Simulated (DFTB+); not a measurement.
# [C2H2Cl4CoS2]3− (SMILES [Cl][Co-3]1([Cl])([Cl])([Cl])[S]C=C[S]1): a chain of runs, part 3 of 4

DFTB+ 25.1. The steps go on from the part before.

## (4) A structure relaxation at GFN2-xTB (run 5)

File geo.xyz:

```xyz
11

Co    -0.906770    -0.897920    -0.000860
Cl    -0.907770    -0.892910     2.272010
Cl    -0.895830    -0.891660    -2.272490
S      1.370060    -0.910100     0.005370
C      1.752390     0.799960     0.002960
C      0.816830     1.744630     0.000530
S     -0.896840     1.379420    -0.000600
H      2.810320     0.995480     0.002780
H      1.023040     2.800470    -0.001880
Cl    -3.262140    -0.873750    -0.006990
Cl    -0.903290    -3.253630    -0.000820
```

File dftb_in.hsd:

```
Geometry = xyzFormat {
  <<< "geo.xyz"
}
Driver = gDIIS {
  MovedAtoms = 1:-1
  MaxForceComponent = 0.001
  MaxSteps = 100
  AppendGeometries = Yes
}
Hamiltonian = xTB {
  Method = "GFN2-xTB"
  Charge = -3
  Filling = Fermi {
    Temperature [Kelvin] = 300
  }
}
Analysis {
  PrintForces = Yes
}
Options {
  WriteResultsTag = Yes
}
ParserOptions {
  ParserVersion = 14
}
```

The run is started by

```console
$ dftb+ > dftb.out
```

What it wrote:

```text
|  DFTB+ development version (commit: a23bfb2)

Reading input file 'dftb_in.hsd'
Parser version: 14

--------------------------------------------------------------------------------
WARNING!
-> This driver is deprecated and will be removed in future versions.
Please use the GeometryOptimisation driver instead.
Path: dftbplusinput/Driver/gDIIS
Line: 4-9 (File: dftb_in.hsd)

Processed input in HSD format written to 'dftb_pin.hsd'

Starting initialization...
--------------------------------------------------------------------------------
WARNING!
-> Dipole printed for a charged system : origin dependent quantity
OpenMP threads:              1
Chosen random seed:          10057661
Current stacksize:           unlimited
Mode:                        Modified gDIIS relaxation
WARNING!
-> This geometry optimisation method requires force related energies for accurate minimisation.
Self consistent charges:     Yes
SCC-tolerance:                 0.100000E-04
Max. scc iterations:                    100
Shell resolved Hubbard:      Yes
Spin polarisation:           No
Nr. of up electrons:            31.000000
Nr. of down electrons:          31.000000
Periodic boundaries:         No
Electronic solver:           Relatively robust
Mixer:                       Broyden mixer
Mixing parameter:                  0.200000
Nr. of chrg. vec. in memory:            100
Max. SCC-cycles:                        100
Nr. of moved atoms:                      11
Max. nr. of geometry steps:             100
Force tolerance:               0.100000E-02
tblite library version:      0.3.0
-> parametrization:          GFN2-xTB
-> repulsion:                Yes
-> dispersion:               Yes
-> halogen bonding:          No
-> electrostatics:           Yes
   -> isotropic:             Yes
   -> anisotropic:           Yes
   -> third-order:           Yes
Electronic temperature:              0.950045E-03 H      0.258520E-01 eV
Initial charges:             Set automatically (system chrg:  -0.300E+01)
Included shells:            Co:  d, s, p
                            Cl:  s, p, d
                             S:  s, p, d
                             C:  s, p
                             H:  s
Extra options:
                             Mulliken analysis
Force type                   original

--------------------------------------------------------------------------------

***  Geometry step: 0

 iSCC Total electronic   Diff electronic      SCC error
    1   -0.33800713E+02    0.00000000E+00    0.13243857E+01
    2   -0.34095129E+02   -0.33800713E+02    0.62806306E+00
    3   -0.34139859E+02   -0.29441596E+00    0.12314865E+01
[... 17 lines of this table left out ...]
   21   -0.34285516E+02   -0.96042029E-07    0.85161113E-05

Total Energy:                      -34.1942120166 H         -930.4719 eV
Extrapolated to 0K:                -34.1942120183 H         -930.4719 eV
Total Mermin free energy:          -34.1942120200 H         -930.4719 eV
Force related energy:              -34.1942120200 H         -930.4719 eV

Maximal force component:             0.122999E-01
Averaged force norm:                 0.927817E-02

--------------------------------------------------------------------------------

***  Geometry step: 1

 iSCC Total electronic   Diff electronic      SCC error
    1   -0.34287054E+02    0.00000000E+00    0.86955313E-02
    2   -0.34287041E+02   -0.15380781E-02    0.75409273E-02
    3   -0.34287036E+02    0.13587096E-04    0.33689531E-02
[... 9 lines of this table left out ...]
   13   -0.34287149E+02   -0.76561778E-06    0.71989091E-05

Total Energy:                      -34.1930036923 H         -930.4390 eV
Extrapolated to 0K:                -34.1930036936 H         -930.4390 eV
Total Mermin free energy:          -34.1930036948 H         -930.4390 eV
Force related energy:              -34.1930036948 H         -930.4390 eV

Maximal force component:             0.211288E-01
Averaged force norm:                 0.135094E-01

--------------------------------------------------------------------------------

***  Geometry step: 2

 iSCC Total electronic   Diff electronic      SCC error
    1   -0.34282347E+02    0.00000000E+00    0.22306461E-01
    2   -0.34282434E+02    0.48013527E-02    0.18563693E-01
    3   -0.34282553E+02   -0.86517431E-04    0.88250825E-02
[... 10 lines of this table left out ...]
   14   -0.34282273E+02    0.56917419E-05    0.97044275E-05

Total Energy:                      -34.1949501210 H         -930.4919 eV
Extrapolated to 0K:                -34.1949501239 H         -930.4919 eV
Total Mermin free energy:          -34.1949501268 H         -930.4919 eV
Force related energy:              -34.1949501268 H         -930.4919 eV

Maximal force component:             0.824319E-02
Averaged force norm:                 0.600638E-02

--------------------------------------------------------------------------------

***  Geometry step: 3

 iSCC Total electronic   Diff electronic      SCC error
    1   -0.34283505E+02    0.00000000E+00    0.96117309E-02
    2   -0.34283458E+02   -0.12318531E-02    0.78536662E-02
    3   -0.34283344E+02    0.47210253E-04    0.32042010E-02
[... 9 lines of this table left out ...]
   13   -0.34283219E+02   -0.52202067E-06    0.82381274E-05

Total Energy:                      -34.1955133154 H         -930.5073 eV
Extrapolated to 0K:                -34.1955133190 H         -930.5073 eV
Total Mermin free energy:          -34.1955133227 H         -930.5073 eV
Force related energy:              -34.1955133227 H         -930.5073 eV

Maximal force component:             0.638324E-02
Averaged force norm:                 0.496196E-02

--------------------------------------------------------------------------------

***  Geometry step: 4

 iSCC Total electronic   Diff electronic      SCC error
    1   -0.34283241E+02    0.00000000E+00    0.81467491E-02
    2   -0.34283173E+02   -0.21692895E-04    0.56651877E-02
    3   -0.34283102E+02    0.68212805E-04    0.39582081E-02
[... 9 lines of this table left out ...]
   13   -0.34283047E+02   -0.22992944E-05    0.33714376E-05

Total Energy:                      -34.1960274115 H         -930.5213 eV
Extrapolated to 0K:                -34.1960274165 H         -930.5213 eV
Total Mermin free energy:          -34.1960274216 H         -930.5213 eV
Force related energy:              -34.1960274216 H         -930.5213 eV

Maximal force component:             0.509504E-02
Averaged force norm:                 0.366296E-02

--------------------------------------------------------------------------------

***  Geometry step: 5

 iSCC Total electronic   Diff electronic      SCC error
    1   -0.34284309E+02    0.00000000E+00    0.21833582E-01
    2   -0.34284143E+02   -0.12620098E-02    0.15554624E-01
    3   -0.34283930E+02    0.16611565E-03    0.10508094E-01
[... 10 lines of this table left out ...]
   14   -0.34283769E+02   -0.10038219E-05    0.96420326E-05

Total Energy:                      -34.1967638130 H         -930.5413 eV
Extrapolated to 0K:                -34.1967638237 H         -930.5413 eV
Total Mermin free energy:          -34.1967638344 H         -930.5413 eV
Force related energy:              -34.1967638344 H         -930.5413 eV

Maximal force component:             0.293259E-02
Averaged force norm:                 0.192805E-02

--------------------------------------------------------------------------------

***  Geometry step: 6

 iSCC Total electronic   Diff electronic      SCC error
    1   -0.34282405E+02    0.00000000E+00    0.17450979E-01
    2   -0.34282521E+02    0.13641771E-02    0.12103060E-01
    3   -0.34282577E+02   -0.11613329E-03    0.80639819E-02
[... 12 lines of this table left out ...]
   16   -0.34282394E+02   -0.44399746E-06    0.14313105E-05

Total Energy:                      -34.1963483185 H         -930.5300 eV
Extrapolated to 0K:                -34.1963483245 H         -930.5300 eV
Total Mermin free energy:          -34.1963483306 H         -930.5300 eV
Force related energy:              -34.1963483306 H         -930.5300 eV

Maximal force component:             0.496235E-02
Averaged force norm:                 0.358440E-02

--------------------------------------------------------------------------------

***  Geometry step: 7

 iSCC Total electronic   Diff electronic      SCC error
    1   -0.34281497E+02    0.00000000E+00    0.17674879E-01
    2   -0.34281296E+02    0.89758898E-03    0.13087459E-01
    3   -0.34280988E+02    0.20111508E-03    0.81321874E-02
[... 11 lines of this table left out ...]
   15   -0.34280577E+02   -0.66647457E-06    0.32494016E-05

Total Energy:                      -34.1969149598 H         -930.5454 eV
Extrapolated to 0K:                -34.1969149724 H         -930.5454 eV
Total Mermin free energy:          -34.1969149850 H         -930.5454 eV
Force related energy:              -34.1969149850 H         -930.5454 eV

Maximal force component:             0.450425E-02
Averaged force norm:                 0.297272E-02

--------------------------------------------------------------------------------

***  Geometry step: 8

 iSCC Total electronic   Diff electronic      SCC error
    1   -0.34280195E+02    0.00000000E+00    0.95389388E-03
    2   -0.34280191E+02    0.38223407E-03    0.72131569E-03
    3   -0.34280190E+02    0.36071799E-05    0.50459393E-03
[... 5 lines of this table left out ...]
    9   -0.34280195E+02   -0.57904761E-06    0.44718362E-05

Total Energy:                      -34.1968800322 H         -930.5445 eV
Extrapolated to 0K:                -34.1968800442 H         -930.5445 eV
Total Mermin free energy:          -34.1968800562 H         -930.5445 eV
Force related energy:              -34.1968800562 H         -930.5445 eV

Maximal force component:             0.491487E-02
Averaged force norm:                 0.318565E-02

--------------------------------------------------------------------------------

***  Geometry step: 9

 iSCC Total electronic   Diff electronic      SCC error
    1   -0.34282519E+02    0.00000000E+00    0.78348114E-02
    2   -0.34282543E+02   -0.23241355E-02    0.60782114E-02
    3   -0.34282579E+02   -0.23810269E-04    0.24627537E-02
[... 9 lines of this table left out ...]
   13   -0.34282613E+02   -0.52061042E-06    0.35548060E-05

Total Energy:                      -34.1970630752 H         -930.5494 eV
Extrapolated to 0K:                -34.1970630920 H         -930.5494 eV
Total Mermin free energy:          -34.1970631088 H         -930.5494 eV
Force related energy:              -34.1970631088 H         -930.5494 eV

Maximal force component:             0.185844E-02
Averaged force norm:                 0.150388E-02

--------------------------------------------------------------------------------

***  Geometry step: 10

 iSCC Total electronic   Diff electronic      SCC error
    1   -0.34283388E+02    0.00000000E+00    0.52591064E-02
    2   -0.34283388E+02   -0.77515961E-03    0.34323876E-02
    3   -0.34283393E+02   -0.12734920E-06    0.24244287E-02
[... 9 lines of this table left out ...]
   13   -0.34283401E+02   -0.10466569E-05    0.64270695E-05

Total Energy:                      -34.1971470815 H         -930.5517 eV
Extrapolated to 0K:                -34.1971471024 H         -930.5517 eV
Total Mermin free energy:          -34.1971471233 H         -930.5517 eV
Force related energy:              -34.1971471233 H         -930.5517 eV

Maximal force component:             0.125842E-02
Averaged force norm:                 0.829092E-03

--------------------------------------------------------------------------------

***  Geometry step: 11

 iSCC Total electronic   Diff electronic      SCC error
    1   -0.34283470E+02    0.00000000E+00    0.33655833E-02
    2   -0.34283445E+02   -0.69026078E-04    0.19710846E-02
    3   -0.34283421E+02    0.25101071E-04    0.14353755E-02
[... 8 lines of this table left out ...]
   12   -0.34283385E+02   -0.50375104E-06    0.82005265E-05

Total Energy:                      -34.1971766201 H         -930.5525 eV
Extrapolated to 0K:                -34.1971766438 H         -930.5525 eV
Total Mermin free energy:          -34.1971766674 H         -930.5525 eV
Force related energy:              -34.1971766674 H         -930.5525 eV

Maximal force component:             0.806580E-03
Averaged force norm:                 0.628690E-03

Geometry converged

--------------------------------------------------------------------------------
--------------------------------------------------------------------------------
Pre-SCC initialisation                 +       0.05 (  9.2%)       0.05 (  7.1%)
SCC                                    +       0.38 ( 74.8%)       0.52 ( 79.3%)
Post-SCC processing                    +       0.08 ( 15.5%)       0.09 ( 13.1%)
--------------------------------------------------------------------------------
Missing                                +       0.00 (  0.5%)       0.00 (  0.5%)
Total                                  =       0.51 (100.0%)       0.66 (100.0%)
--------------------------------------------------------------------------------
```

detailed.out:

```text
Fermi distribution function

Geometry optimization step: 11

********************************************************************************
 iSCC Total electronic   Diff electronic      SCC error
   12   -0.34283385E+02   -0.50375104E-06    0.82005265E-05
********************************************************************************

Coordinates of moved atoms (au):
    1     -1.79856702     -1.78116207     -0.00124920
    2     -1.72861129     -1.70031463      4.36288310
    3     -1.70532287     -1.69837727     -4.36447483
    4      2.71399458     -1.73753740      0.01045251
    5      3.29862932      1.48930843      0.00501180
    6      1.52118895      3.28407052      0.00041693
    7     -1.71140155      2.73128784     -0.00078894
    8      5.30355392      1.96472637      0.00554481
    9      2.01640185      5.28458413     -0.00301300
   10     -6.18921242     -1.66390428     -0.01303969
   11     -1.72065348     -6.17270054     -0.00172459

 Total charge:    -3.00000006

 Atomic gross charges (e)
 Atom           Charge
    1       0.43679357
    2      -0.60422559
    3      -0.60411096
    4      -0.46873926
    5       0.01938729
    6       0.01941718
    7      -0.46880286
    8      -0.06151431
    9      -0.06159438
   10      -0.60333131
   11      -0.60327942

Nr. of electrons (up):     62.00000006
Atom populations (up)
 Atom       Population
    1       8.56320643
    2       7.60422559
    3       7.60411096
    4       6.46873926
    5       3.98061271
    6       3.98058282
    7       6.46880286
    8       1.06151431
    9       1.06159438
   10       7.60333131
   11       7.60327942

l-shell populations (up)
 Atom Sh.   l       Population
    1   1   2       7.20610590
    1   2   0       0.45740232
    1   3   1       0.89969821
    2   1   0       1.91676370
    2   2   1       5.66318937
    2   3   2       0.02427251
    3   1   0       1.91674672
    3   2   1       5.66310406
    3   3   2       0.02426018
    4   1   0       1.90180208
    4   2   1       4.51987240
    4   3   2       0.04706478
    5   1   0       1.06246944
    5   2   1       2.91814328
    6   1   0       1.06251682
    6   2   1       2.91806600
    7   1   0       1.90182753
    7   2   1       4.51994337
    7   3   2       0.04703197
    8   1   0       1.06151431
    9   1   0       1.06159438
   10   1   0       1.90891919
   10   2   1       5.66600894
   10   3   2       0.02840318
   11   1   0       1.90892007
   11   2   1       5.66595227
   11   3   2       0.02840709

Orbital populations (up)
 Atom Sh.   l   m       Population  Label
    1   1   2  -2       0.57240597  d_xy
    1   1   2  -1       1.99365162  d_yz
    1   1   2   0       1.99367386  d_z2
    1   1   2   1       0.66106262  d_xz
    1   1   2   2       1.98531183  d_x2-y2
    1   2   0   0       0.45740232  s
    1   3   1  -1       0.29768899  p_y
    1   3   1   0       0.30436940  p_z
    1   3   1   1       0.29763982  p_x
    2   1   0   0       1.91676370  s
    2   2   1  -1       1.97494297  p_y
    2   2   1   0       1.71327874  p_z
    2   2   1   1       1.97496767  p_x
    2   3   2  -2       0.00552247  d_xy
    2   3   2  -1       0.00923584  d_yz
    2   3   2   0       0.00923394  d_z2
    2   3   2   1       0.00015643  d_xz
    2   3   2   2       0.00012383  d_x2-y2
    3   1   0   0       1.91674672  s
    3   2   1  -1       1.97493096  p_y
    3   2   1   0       1.71327055  p_z
    3   2   1   1       1.97490255  p_x
    3   3   2  -2       0.00551840  d_xy
    3   3   2  -1       0.00922159  d_yz
    3   3   2   0       0.00922213  d_z2
    3   3   2   1       0.00016525  d_xz
    3   3   2   2       0.00013280  d_x2-y2
    4   1   0   0       1.90180208  s
    4   2   1  -1       1.14506717  p_y
    4   2   1   0       1.83088971  p_z
    4   2   1   1       1.54391552  p_x
    4   3   2  -2       0.00398799  d_xy
    4   3   2  -1       0.00724598  d_yz
    4   3   2   0       0.01859901  d_z2
    4   3   2   1       0.00705561  d_xz
    4   3   2   2       0.01017620  d_x2-y2
    5   1   0   0       1.06246944  s
    5   2   1  -1       0.87730669  p_y
    5   2   1   0       1.13498689  p_z
    5   2   1   1       0.90584969  p_x
    6   1   0   0       1.06251682  s
    6   2   1  -1       0.90625485  p_y
    6   2   1   0       1.13499123  p_z
    6   2   1   1       0.87681993  p_x
    7   1   0   0       1.90182753  s
    7   2   1  -1       1.54617112  p_y
    7   2   1   0       1.83092774  p_z
    7   2   1   1       1.14284451  p_x
    7   3   2  -2       0.00398268  d_xy
    7   3   2  -1       0.01863786  d_yz
    7   3   2   0       0.00719642  d_z2
    7   3   2   1       0.00743311  d_xz
    7   3   2   2       0.00978190  d_x2-y2
    8   1   0   0       1.06151431  s
    9   1   0   0       1.06159438  s
   10   1   0   0       1.90891919  s
   10   2   1  -1       1.97244741  p_y
   10   2   1   0       1.97591415  p_z
   10   2   1   1       1.71764739  p_x
   10   3   2  -2       0.00183352  d_xy
   10   3   2  -1       0.01050674  d_yz
   10   3   2   0       0.00000966  d_z2
   10   3   2   1       0.00555245  d_xz
   10   3   2   2       0.01050081  d_x2-y2
   11   1   0   0       1.90892007  s
   11   2   1  -1       1.71751301  p_y
   11   2   1   0       1.97591318  p_z
   11   2   1   1       1.97252608  p_x
   11   3   2  -2       0.00183380  d_xy
   11   3   2  -1       0.00000676  d_yz
   11   3   2   0       0.01051095  d_z2
   11   3   2   1       0.00554331  d_xz
   11   3   2   2       0.01051226  d_x2-y2

Fermi level:                         0.0681870920 H            1.8555 eV
Band energy:                        -7.6537924997 H         -208.2703 eV
TS:                                  0.0000000473 H            0.0000 eV
Band free energy (E-TS):            -7.6537925470 H         -208.2703 eV
Extrapolated E(0K):                 -7.6537925234 H         -208.2703 eV
Input / Output electrons (q):     62.0000000574     62.0000000574

Energy H0:                         -34.9276998774 H         -950.4311 eV
Energy SCC:                          0.6443147562 H           17.5327 eV
Total Electronic energy:           -34.2833851212 H         -932.8984 eV
Repulsive energy:                    0.1090310768 H            2.9669 eV
Total energy:                      -34.1971766201 H         -930.5525 eV
Extrapolated to 0:                 -34.1971766438 H         -930.5525 eV
Total Mermin free energy:          -34.1971766674 H         -930.5525 eV
Force related energy:              -34.1971766674 H         -930.5525 eV

Non-constrained calculation

SCC converged

Full geometry written in geo_end.{xyz|gen}

Total Forces
    1     -0.000767238401     -0.000757930514      0.000002970231
    2     -0.000331565404     -0.000335175654     -0.000178948339
    3     -0.000328106966     -0.000340640520      0.000172754501
    4      0.000617425556      0.000072467395     -0.000003698450
    5      0.000024950965      0.000055380352      0.000000771297
    6      0.000058242430      0.000144326804      0.000002041045
    7      0.000114283958      0.000611828421     -0.000001987297
    8      0.000090446535      0.000806580362     -0.000000359556
    9      0.000774446980     -0.000019751100      0.000003665381
   10      0.000248517118     -0.000489207976      0.000004560843
   11     -0.000501402771      0.000252122431     -0.000001769655

Maximal derivative component:        0.806580E-03 au
Max force for moved atoms::          0.806580E-03 au

Warning: dipole moment is not defined absolutely!
Dipole moment:    5.76787704    5.71192682    0.00404892 au
Dipole moment:   14.66048228   14.51827100    0.01029132 Debye

Geometry converged
```

It took 0.73 s on 1 thread of Intel Xeon at 2.70GHz, shared host.

Steps, from the record of the run:

| step | energy from the first frame kept (eV) |
| --- | --- |
| 0 | 0.0000 |
| 1 | 0.0329 |
| 2 | -0.0201 |
| 3 | -0.0354 |
| 4 | -0.0494 |
| 5 | -0.0694 |
| 6 | -0.0581 |
| 7 | -0.0736 |
| 8 | -0.0726 |
| 9 | -0.0776 |
| 10 | -0.0799 |
| 11 | -0.0807 |

After the run. Bond lengths: Co1–Cl2 2.310 Å, Co1–Cl3 2.310 Å, Co1–S4 2.388 Å, S4–C5 1.735 Å, C5–C6 1.337 Å, Co1–S7 2.388 Å, C6–S7 1.735 Å, Co1–Cl10 2.324 Å, Co1–Cl11 2.324 Å, C5–H8 1.090 Å, C6–H9 1.091 Å. Some angles: Cl2–Co1–Cl3 177.0°, Cl2–Co1–S4 88.9°, Cl2–Co1–S7 88.9°, Cl2–Co1–Cl10 91.0°, Cl2–Co1–Cl11 91.1°, Cl3–Co1–S4 88.9°, Cl3–Co1–S7 88.9°, Cl3–Co1–Cl10 91.0°, Cl3–Co1–Cl11 91.1°, S4–Co1–S7 88.3°.

## (5) All runs side by side

| run | optimiser | energy (Eh) | HOMO energy (eV) | LUMO energy (eV) | HOMO–LUMO gap (eV) | wall time |
| --- | --- | --- | --- | --- | --- | --- |
| 1 | Rational | -34.197197 | 1.48 | 2.18 | 0.71 | 0.85 s |
| 2 | LBFGS | -34.197197 | 1.48 | 2.18 | 0.71 | 0.69 s |
| 3 | FIRE | -34.197254 | 1.48 | 2.19 | 0.70 | 2.8 s |
| 4 | ConjugateGradient | -34.197243 | 1.48 | 2.19 | 0.71 | 1.1 s |
| 5 | gDIIS | -34.197177 | 1.49 | 2.22 | 0.73 | 0.73 s |

(Part 3 of 4 ends here.)
